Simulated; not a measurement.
# FeSe2 (Ferroselite): relaxation and properties

This session takes FeSe2 (Ferroselite) and sets out to relax cell and atoms, see whether it has a gap, which orbitals make up the states near it and how charge is shared and get the carriers' masses.

Program: an electronic-structure code. Level of theory: DFT PBE, scalar-relativistic, plane waves, PAW. These are calculated values, not measurements.

It takes space group Pnnm (No. 58, orthorhombic). The conventional cell has a = 4.800 Å, b = 5.782 Å, c = 3.583 Å, α = 90.00°, β = 90.00°, γ = 90.00°. Around Fe (site symmetry 2/m) lie 6 Se at 2.37 to 2.38 Å. Se (site symmetry m) is surrounded by 3 Fe at 2.37 to 2.38 Å and 1 Se at 2.54 Å.

As a file:

```
Fe Se
1.0
     4.80020    0.00000    0.00000
     0.00000    5.78230    0.00000
     0.00000    0.00000    3.58340
Fe Se
2 4
Direct
  0.00000 0.00000 0.00000
  0.50000 0.50000 0.50000
  0.21270 0.37010 0.00000
  0.78730 0.62990 0.00000
  0.71270 0.12990 0.50000
  0.28730 0.87010 0.50000
```

The structure comes from the Crystallography Open Database.

| quantity | value |
| --- | --- |
| relaxed cell | a = 4.803 Å, b = 5.777 Å, c = 3.599 Å, α = 90.00°, β = 90.00°, γ = 90.00° |
| space group (0.01 Å) | Pnnm (No. 58) |
| volume | 16.65 Å³/atom |
| formation energy (elements from runs with the same settings, not shown) | -0.36 eV/atom |
| gap | 0.35 eV, indirect on the path |
| Bader charges | Fe +0.52, Se -0.26 e |
| gap over the zone | 0.35 eV, indirect |
| valence top, conduction bottom (fractional k) | (0.362, 0.000, 0.000), (0.000, 0.500, 0.500) |
| hole masses | 0.48 to 1.43 m0 along the directions sampled |
| electron masses | 0.63 to 7.18 m0 along the directions sampled |

In words: Relaxation left the volume within 0.5 % of the start. It has a gap of 0.35 eV, with the valence top between Γ and X and the conduction bottom at T on the path. Of the projected weight, the top eV of the valence band is Fe 3d (88 %), and the lowest eV of the conduction band Fe 3d (56 %) and Se 4p (36 %). Semilocal functionals usually give gaps below the measured ones. By Bader's charges (0.5 e at most) the bonding is polar. Electron masses come out at 0.63 to 7.18 and hole masses at 0.48 to 1.43 m0. These cover the sampled directions only.

**Question.** Which input and command would start the relaxation behind these results?

A: The one used for the relaxation. It is one of several that fit.

Contents of input.yaml:

```yaml
crystal:
  lattice:
    - [4.8002, 0.0, 0.0]
    - [0.0, 5.7823, 0.0]
    - [0.0, 0.0, 3.5834]
  atoms:
    - { symbol: Fe, position: [0.0, 0.0, 0.0] }
    - { symbol: Fe, position: [0.5, 0.5, 0.5] }
    - { symbol: Se, position: [0.2127, 0.3701, 0.0] }
    - { symbol: Se, position: [0.7873, 0.6299, 0.0] }
    - { symbol: Se, position: [0.7127, 0.1299, 0.5] }
    - { symbol: Se, position: [0.2873, 0.8701, 0.5] }
basis:
  ecutwfc: 420
kpoints:
  mp_grid: { grid: [8, 6, 10] }
hamiltonian:
  xc: pbe
scf:
  occupations: { method: gaussian, width: 0.02 }
output:
  forces: true
  stress: true
  eigenvalues: true
relax:
  adjacent_minimum: "off"
  f_tol: 0.005
  max_steps: 80
  cell: { stress_tol: 0.05 }
```

Launch:

```
$ dft run input.yaml --threads 4 --pin off --max-ram 10240MiB --backend cpu --events-out ev --progress --plain --runs-dir out
```

Run times: 5 of the runs behind this (inputs of 6 atoms) took 7.6 to 39 s of wall time each (median 15 s), on 4 threads (processor not recorded). Of these: PBE single point (2 runs), 8.5 to 36 s each; PBE cell relaxation, 39 s. This isn't a like-for-like benchmark. The program was a development build.
